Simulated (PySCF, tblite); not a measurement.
**C6H10B2F2: geometry, infrared bands and NMR shifts**

Wanted: the infrared bands and NMR shifts of C6H10B2F2 (`CB(C)B(F)C1=CC[C@H]1F`), by calculation.

The runs use tblite 0.8.0 and PySCF 2.14.0, with density-fitted response routines of our own; the level of theory stands in each step. All values are computed, except where a source is named. Atoms are numbered from 0 throughout.

### Step 1. The molecule as given

20 atoms, charge 0, multiplicity 1; geometry from: force field or distance geometry start.

Bonds of the start (Å): C0–B1 1.59, B1–C2 1.60, B1–B3 1.65, B3–F4 1.46, B3–C5 1.56, C5–C6 1.32, C6–C7 1.48, C7–C8 1.48, C8–F9 1.38, C8–C5 1.48, C0–H10 1.12, C0–H11 1.12, C0–H12 1.09, C2–H13 1.12, C2–H14 1.09, C2–H15 1.12, C6–H16 1.10, C7–H17 1.11, C7–H18 1.10, C8–H19 1.12.

### Step 2. Relaxing the molecule with GFN2-xTB

The job: settings as JSON, then the geometry in Å.

```
{"job": {"kind": "relax", "xc": "GFN2-xTB", "basis": "xTB"}, "charge": 0, "multiplicity": 1}
C     -2.700500    -0.938000    -0.959500
B     -1.538600    -0.234300    -0.124800
C     -2.009000     1.026000     0.741300
B     -0.242900    -1.142100     0.341300
F     -0.364200    -2.159000     1.386000
C      1.198400    -0.582000     0.110500
C      2.286300    -1.122300    -0.396000
C      3.158300     0.061700    -0.245000
C      1.942400     0.676800     0.323300
F      1.530300     1.737600    -0.465700
H     -2.924000    -1.936500    -0.493800
H     -3.628000    -0.313600    -0.930300
H     -2.350500    -1.040300    -1.989300
H     -2.786200     1.561300     0.143500
H     -1.156200     1.689000     0.891500
H     -2.415900     0.700300     1.732600
H      2.499400    -2.126800    -0.792100
H      3.926700    -0.136700     0.526100
H      3.536800     0.475600    -1.194600
H      2.032200     0.994500     1.392200
```

Command:

```console
$ OMP_NUM_THREADS=1 python probes_run.py task.json out
```

This one command runs all jobs of the session in turn.

Output:

```text
step      E/eV     max force
  0    -810.99432    3.106
  1    -811.42884    2.168
  2    -811.64738    1.357
  3    -811.75053    1.076
  4    -811.82183    0.364
  5    -811.83775    0.325
  6    -811.85817    0.253
  7    -811.86852    0.227
  8    -811.87852    0.192
  9    -811.88506    0.170
 10    -811.89146    0.184
 11    -811.89706    0.185
 12    -811.90143    0.136
 13    -811.90412    0.115
 14    -811.90595    0.092
 15    -811.90775    0.094
 16    -811.90992    0.114
 17    -811.91232    0.112
 18    -811.91460    0.111
 19    -811.91641    0.089
 20    -811.91776    0.082
 21    -811.91895    0.097
 22    -811.92032    0.086
 23    -811.92206    0.092
 24    -811.92417    0.102
 25    -811.92646    0.109
 26    -811.92874    0.130
 27    -811.93099    0.115
 28    -811.93312    0.108
 29    -811.93503    0.110
 30    -811.93686    0.103
 31    -811.93887    0.107
 32    -811.94104    0.118
 33    -811.94292    0.117
 34    -811.94413    0.090
 35    -811.94497    0.070
 36    -811.94588    0.078
 37    -811.94699    0.083
 38    -811.94812    0.075
 39    -811.94912    0.067
 40    -811.95011    0.078
 41    -811.95125    0.078
 42    -811.95245    0.095
 43    -811.95322    0.097
 44    -811.95383    0.055
 45    -811.95414    0.041
 46    -811.95445    0.034
 47    -811.95471    0.044
 48    -811.95510    0.050
 49    -811.95550    0.056
 50    -811.95600    0.049
 51    -811.95653    0.057
 52    -811.95719    0.062
 53    -811.95804    0.075
 54    -811.95921    0.089
 55    -811.96072    0.092
 56    -811.96243    0.094
 57    -811.96422    0.097
 58    -811.96606    0.097
 59    -811.96795    0.105
 60    -811.97010    0.124
 61    -811.97261    0.108
 62    -811.97506    0.093
 63    -811.97688    0.089
 64    -811.97775    0.098
 65    -811.97927    0.103
 66    -811.98062    0.104
 67    -811.98365    0.094
 68    -811.98476    0.076
 69    -811.98612    0.087
 70    -811.98727    0.081
 71    -811.98846    0.069
 72    -811.98932    0.070
 73    -811.99038    0.090
 74    -811.99211    0.136
 75    -811.99431    0.141
 76    -811.99659    0.117
 77    -811.99878    0.103
 78    -812.00080    0.102
 79    -812.00202    0.153
 80    -812.00341    0.095
 81    -812.00413    0.055
 82    -812.00464    0.043
 83    -812.00491    0.044
 84    -812.00555    0.052
 85    -812.00606    0.063
 86    -812.00670    0.074
 87    -812.00736    0.076
 88    -812.00820    0.082
 89    -812.00922    0.093
 90    -812.01039    0.085
 91    -812.01160    0.088
 92    -812.01211    0.114
 93    -812.01330    0.112
 94    -812.01423    0.072
 95    -812.01535    0.072
 96    -812.01618    0.067
 97    -812.01694    0.053
 98    -812.01747    0.053
 99    -812.01789    0.044
100    -812.01829    0.040
101    -812.01864    0.038
102    -812.01888    0.032
103    -812.01906    0.036
104    -812.01933    0.039
105    -812.01964    0.036
106    -812.02000    0.060
107    -812.02042    0.076
108    -812.02095    0.084
109    -812.02167    0.062
110    -812.02230    0.066
111    -812.02304    0.062
112    -812.02345    0.067
113    -812.02390    0.059
114    -812.02433    0.048
115    -812.02476    0.042
116    -812.02510    0.042
117    -812.02544    0.040
118    -812.02564    0.067
119    -812.02597    0.039
120    -812.02621    0.038
121    -812.02659    0.031
122    -812.02683    0.030
123    -812.02723    0.030
124    -812.02758    0.038
125    -812.02796    0.039
126    -812.02831    0.038
127    -812.02862    0.035
128    -812.02890    0.034
129    -812.02918    0.050
130    -812.02943    0.037
131    -812.02969    0.040
132    -812.02995    0.031
133    -812.03027    0.032
134    -812.03050    0.033
135    -812.03080    0.033
136    -812.03099    0.034
137    -812.03118    0.032
138    -812.03138    0.031
139    -812.03160    0.025
140    -812.03179    0.026
141    -812.03191    0.032
142    -812.03203    0.037
143    -812.03214    0.031
144    -812.03223    0.026
145    -812.03230    0.024
146    -812.03236    0.026
147    -812.03246    0.027
148    -812.03261    0.029
149    -812.03280    0.028
150    -812.03301    0.032
151    -812.03323    0.034
152    -812.03349    0.041
153    -812.03382    0.056
154    -812.03425    0.071
155    -812.03442    0.095
156    -812.03467    0.115
157    -812.03547    0.059
158    -812.03587    0.030
159    -812.03642    0.043
160    -812.03676    0.047
161    -812.03704    0.034
162    -812.03728    0.029
163    -812.03764    0.020
164    -812.03769    0.036
165    -812.03778    0.025
166    -812.03784    0.022
167    -812.03790    0.018
168    -812.03796    0.014
169    -812.03800    0.012
170    -812.03803    0.007
```

Hardware: 1 thread of Arm Neoverse N1, shared host.

The steps of the relaxation: (not every step is listed)

```
step  energy from step 0 (eV)  largest force (eV/Å)
   0                   0.0000                3.1056
   1                  -0.4345                2.1681
   2                  -0.6531                1.3570
   3                  -0.7562                1.0762
   4                  -0.8275                0.3645
   5                  -0.8434                0.3248
   6                  -0.8638                0.2533
   7                  -0.8742                0.2273
   8                  -0.8842                0.1920
  23                  -0.9277                0.0921
  38                  -0.9538                0.0747
  53                  -0.9637                0.0749
  68                  -0.9904                0.0759
  83                  -1.0106                0.0437
  98                  -1.0231                0.0527
 113                  -1.0296                0.0590
 128                  -1.0346                0.0343
 143                  -1.0378                0.0306
 158                  -1.0416                0.0302
 165                  -1.0435                0.0253
 166                  -1.0435                0.0216
 167                  -1.0436                0.0179
 168                  -1.0436                0.0139
 169                  -1.0437                0.0122
 170                  -1.0437                0.0073
```

Distances of close pairs at the start and the end, largest changes first:

```
  bond  before (Å)  after (Å)  change (Å)
 B3–F4       1.463      1.337      -0.126
 C7–C8       1.476      1.547      +0.071
 C5–C8       1.478      1.519      +0.042
C0–H10       1.124      1.088      -0.036
C2–H15       1.120      1.087      -0.033
 C5–C6       1.316      1.348      +0.032
C0–H11       1.118      1.087      -0.031
C2–H13       1.117      1.090      -0.027
```

The end geometry stands in the next job.

### Step 3. Infrared spectrum with GFN2-xTB

The job: settings as JSON, then the geometry in Å.

```
{"job": {"kind": "ir", "xc": "GFN2-xTB", "basis": "xTB"}, "charge": 0, "multiplicity": 1}
C     -2.289518    -0.300222    -1.181735
B     -1.620121    -0.291942     0.249700
C     -2.181574     0.765269     1.286358
B     -0.296603    -1.251931     0.575782
F     -0.355499    -2.470624     1.121462
C      1.145113    -0.766157     0.237571
C      2.389776    -1.277778     0.312879
C      3.069793    -0.117096    -0.348296
C      1.662239     0.525273    -0.373371
F      1.185497     0.835692    -1.625925
H     -2.487022    -1.305182    -1.550246
H     -3.208327     0.276888    -1.254229
H     -1.576225     0.135047    -1.882990
H     -3.227010     0.547888     1.503460
H     -2.172869     1.764155     0.851661
H     -1.652349     0.808412     2.235180
H      2.787449    -2.192339     0.714597
H      3.827507     0.408214     0.232726
H      3.456937    -0.326390    -1.344430
H      1.537659     1.424111     0.236810
```

Output:

```text
mode    cm-1     km/mol
  1     -46.6      1.95
  2      29.2      2.73
  3      43.2      0.73
  4      60.5      1.32
  5      99.5      0.71
  6     123.6      3.52
  7     142.0      2.14
  8     165.7      1.68
  9     203.7      1.72
 10     249.2      0.44
 11     317.4      0.38
 12     388.0      0.70
 13     427.3     11.29
 14     482.3      9.77
 15     508.5     16.12
 16     604.9     28.02
 17     709.6      1.41
 18     732.1     27.01
 19     797.2     67.23
 20     828.8     97.12
 21     838.4     35.44
 22     866.9      1.32
 23     889.1     21.52
 24     948.3      8.83
 25     978.2      7.52
 26    1004.9     17.53
 27    1061.8     68.35
 28    1077.5     49.21
 29    1092.9    105.72
 30    1111.6      8.98
 31    1133.6     24.94
 32    1183.7     23.32
 33    1196.8     38.12
 34    1220.5     76.05
 35    1246.9     49.74
 36    1291.5     45.31
 37    1369.4     26.70
 38    1377.9     13.54
 39    1431.9     11.97
 40    1476.6      4.93
 41    1485.6      4.67
 42    1489.5      1.21
 43    1494.3      3.82
 44    1615.0    118.28
 45    2938.8     33.41
 46    2985.1     34.59
 47    2997.2      6.43
 48    3002.3     27.95
 49    3005.1     17.69
 50    3014.8     14.32
 51    3023.5     26.97
 52    3031.4     41.01
 53    3035.6     43.12
 54    3122.8     28.99
```

The strongest bands and the atoms that carry them (share of the mass-weighted mode):

```
cm⁻¹  km/mol                                atoms
 797    67.2                    H16 29 %, B3 20 %
 829    97.1  B1 25 %, H12 19 %, C2 11 %, C0 11 %
1062    68.3           H18 21 %, C8 18 %, B1 13 %
1078    49.2           B1 18 %, H18 18 %, C8 14 %
1093   105.7                              B1 45 %
1220    76.0   B3 29 %, C5 19 %, C7 15 %, C6 14 %
1247    49.7  C7 23 %, H17 15 %, C6 15 %, C5 14 %
1615   118.3                     C5 55 %, C6 40 %
```

### Step 4. NMR shieldings: PBE0/pcSseg-1

Same as in step 3 but for these lines:

```diff
@@ -1,2 +1,2 @@
-{"job": {"kind": "ir", "xc": "GFN2-xTB", "basis": "xTB"}, "charge": 0, "multiplicity": 1}
+{"job": {"kind": "nmr", "xc": "PBE0", "basis": "pcSseg-1"}, "charge": 0, "multiplicity": 1}
 C     -2.289518    -0.300222    -1.181735
```

Method: GIAO PBE0/pcSseg-1 NMR shielding, non-relativistic, gas phase.

Output:

```text
coarse grid: 17064 points
cycle   1  E = -483.2687149220  dE =  1.191e+00  |g| = 7.398e-01  |ddm| = 4.053e+00
cycle   2  E = -483.2100725023  dE =  5.864e-02  |g| = 9.848e-01  |ddm| = 1.341e+00
cycle   3  E = -483.3774348207  dE = -1.674e-01  |g| = 1.066e-01  |ddm| = 7.884e-01
cycle   4  E = -483.3794852173  dE = -2.050e-03  |g| = 3.835e-02  |ddm| = 1.063e-01
cycle   5  E = -483.3797997286  dE = -3.145e-04  |g| = 7.439e-03  |ddm| = 4.002e-02
cycle   6  E = -483.3798097950  dE = -1.007e-05  |g| = 5.017e-03  |ddm| = 1.317e-02
cycle   7  E = -483.3798159565  dE = -6.162e-06  |g| = 7.536e-04  |ddm| = 4.462e-03
final grid: 166592 points
cycle   8  E = -483.4461198375  dE = -6.333e-05  |g| = 9.921e-03  |ddm| = 3.783e-02
cycle   9  E = -483.4461084903  dE =  1.135e-05  |g| = 1.266e-02  |ddm| = 1.708e-02
cycle  10  E = -483.4461429234  dE = -3.443e-05  |g| = 1.357e-03  |ddm| = 9.398e-03
cycle  11  E = -483.4461432123  dE = -2.888e-07  |g| = 2.649e-04  |ddm| = 1.176e-03
cycle  12  E = -483.4461432237  dE = -1.140e-08  |g| = 6.345e-05  |ddm| = 2.404e-04
cycle  13  E = -483.4461432247  dE = -9.844e-10  |g| = 1.896e-05  |ddm| = 8.677e-05
converged SCF energy = -483.4461432247

GIAO shielding tensors (ppm)
atom      isotropic    diamagn.    paramagn.     s11        s22        s33       span
  0 C      167.470     253.382     -85.912    139.187    177.761    185.461     46.274
  1 B        0.374     195.466    -195.092    -72.145    -58.241    131.508    203.653
  2 C      169.611     252.411     -82.800    142.279    180.694    185.859     43.580
  3 B       42.990     189.991    -147.001    -36.099     67.962     97.107    133.206
  4 F      198.772     468.475    -269.703     -2.929     85.302    513.943    516.871
  5 C       23.673     256.064    -232.391    -90.074     20.216    140.876    230.951
  6 C       20.819     256.462    -235.643    -97.056     -2.033    161.546    258.601
  7 C      142.947     260.163    -117.217    131.999    141.733    155.108     23.109
  8 C       96.329     239.973    -143.645     61.010     82.018    145.958     84.948
  9 F      370.696     476.017    -105.321    350.446    378.326    383.316     32.870
 10 H       30.389      30.400      -0.011     26.504     29.251     35.413      8.909
 11 H       30.494      30.474       0.020     27.439     29.667     34.377      6.938
 12 H       30.539      32.536      -1.997     26.850     28.529     36.239      9.390
 13 H       30.735      28.827       1.908     26.672     29.242     36.292      9.619
 14 H       30.632      31.644      -1.012     27.612     29.140     35.145      7.533
 15 H       30.208      31.972      -1.764     26.960     29.110     34.554      7.594
 16 H       24.182      32.884      -8.701     22.037     24.568     25.942      3.905
 17 H       28.654      29.525      -0.871     25.631     26.903     33.426      7.795
 18 H       28.766      30.094      -1.328     25.988     27.594     32.716      6.728
 19 H       26.290      30.506      -4.216     23.769     25.532     29.569      5.800
```

Run time: 81 s. Hardware: 1 thread of Arm Neoverse N1, shared host; peak memory 1 GiB.

Shifts follow as δ = σ(reference) − σ, with reference shieldings (ppm) from runs at the same level and on the same kind of geometry: ¹H TMS 31.72, ¹³C TMS 186.9, ¹⁹F CFCl3 170.9, ¹¹B BF3·OEt2 100.1. The references are single molecules in the gas phase, so shifts against H2O, NH3, PH3, H3PO4 or CFCl3 are not on the usual liquid scales and can be off by tens of ppm. Atoms listed in one row are averaged.

```
                       atoms                                environment  σ (ppm)  δ (ppm)  δ scaled to CDCl3
                          C6                                  alkene CH     20.8    166.1              160.2
                          C5            fully substituted alkene carbon     23.7    163.3              157.4
                          C8                 allylic sp3 CH bonded to F     96.3     90.6               86.5
                          C7                            allylic sp3 CH2    142.9     44.0               41.0
                      C0, C2                  methyl carbon bonded to B    168.5     18.4               16.0
                         H16                   hydrogen on an alkene CH    24.18     7.53               7.21
                         H19  hydrogen on an allylic sp3 CH bonded to F    26.29     5.43               5.22
                         H17             hydrogen on an allylic sp3 CH2    28.65     3.06               2.99
                         H18             hydrogen on an allylic sp3 CH2    28.77     2.95               2.89
H10, H11, H12, H13, H14, H15    hydrogen on a methyl carbon bonded to B    30.50     1.22               1.25
                          B1                     boron bonded to 2 C, B      0.4     99.7                  –
                          B3                    boron bonded to C, B, F     43.0     57.1                  –
                          F4                       fluorine bonded to B    198.8    -27.8                  –
                          F9                  fluorine on an sp3 carbon    370.7   -199.8                  –
```

The scaled column applies a straight-line fit of computed shieldings to shifts measured in CDCl3, and one for carbons that bear F (root-mean-square error 0.16 ppm for H, 1.9 ppm for C).

Charges from the same density, by scheme (e):

```
 atoms  Mulliken    IAO  Hirshfeld  ESP fit
C0, C2     -0.51  -0.56      -0.19    -0.73
    B1      0.10   0.19       0.15     0.57
    B3      0.68   0.38       0.17     0.28
    F4     -0.30  -0.31      -0.14    -0.28
    C5     -0.29  -0.17      -0.10    -0.26
    C6     -0.15  -0.07       0.00     0.03
    C7     -0.13  -0.29      -0.08    -0.33
    C8      0.18   0.18       0.06     0.30
    F9     -0.33  -0.33      -0.12    -0.27
```

Mayer bond orders: C0–B1 1.05, B1–C2 1.05, B1–B3 0.96, B3–F4 1.10, B3–C5 0.93, C5–C6 1.71, C6–C7 1.05, C7–C8 1.03, C8–F9 0.86, C8–C5 0.99.

Ring of atoms C5, C6, C7, C8: NICS(0) 2.9, NICS(1) -2.6, NICS(1)zz 1.7 ppm (means of both faces; NICS(1) differs between them: -4.1 and -1.2).

The two faces differ (NICS(1)zz -1.0 and 4.3 ppm).

### Step 5. What came out

| quantity | value |
| --- | --- |
| strongest single infrared mode (GFN2-xTB) | 1615 cm⁻¹, 118 km/mol |
| zero-point energy (GFN2-xTB) | 94.3 kcal/mol |
| ¹³C shifts against TMS (PBE0/pcSseg-1, means over atoms taken as alike) | 166.1, 163.3, 90.6, 44.0, 18.4 ppm |
| ¹H shifts against TMS (PBE0/pcSseg-1, means over atoms taken as alike) | 7.53, 5.43, 3.06, 2.95, 1.22 ppm |
| ¹¹B shifts against BF3·OEt2 (PBE0/pcSseg-1) | 99.7, 57.1 ppm |
| ¹⁹F shifts against CFCl3 (PBE0/pcSseg-1) | -27.8, -199.8 ppm |

**Reading.** Relaxing lowered the energy by 1.044 eV in 170 steps; the close pair that moved most is B3–F4, from 1.463 to 1.337 Å. The lowest mode is imaginary (47i cm⁻¹), so the xTB geometry is not a minimum. The strongest single mode, at 1615 cm⁻¹, moves mainly C5 and C6. GFN2-xTB is a fitted tight-binding method: band positions and strengths are rough. Its intensities can rank the bands wrongly. The most deshielded hydrogen is H16 (hydrogen on an alkene CH), at 7.53 ppm: attached to an sp2 carbon and in the plane of the double bond. At PBE0/pcSseg-1: Shielding is most anisotropic at F4 (span 517 ppm, paramagnetic term -270 ppm).
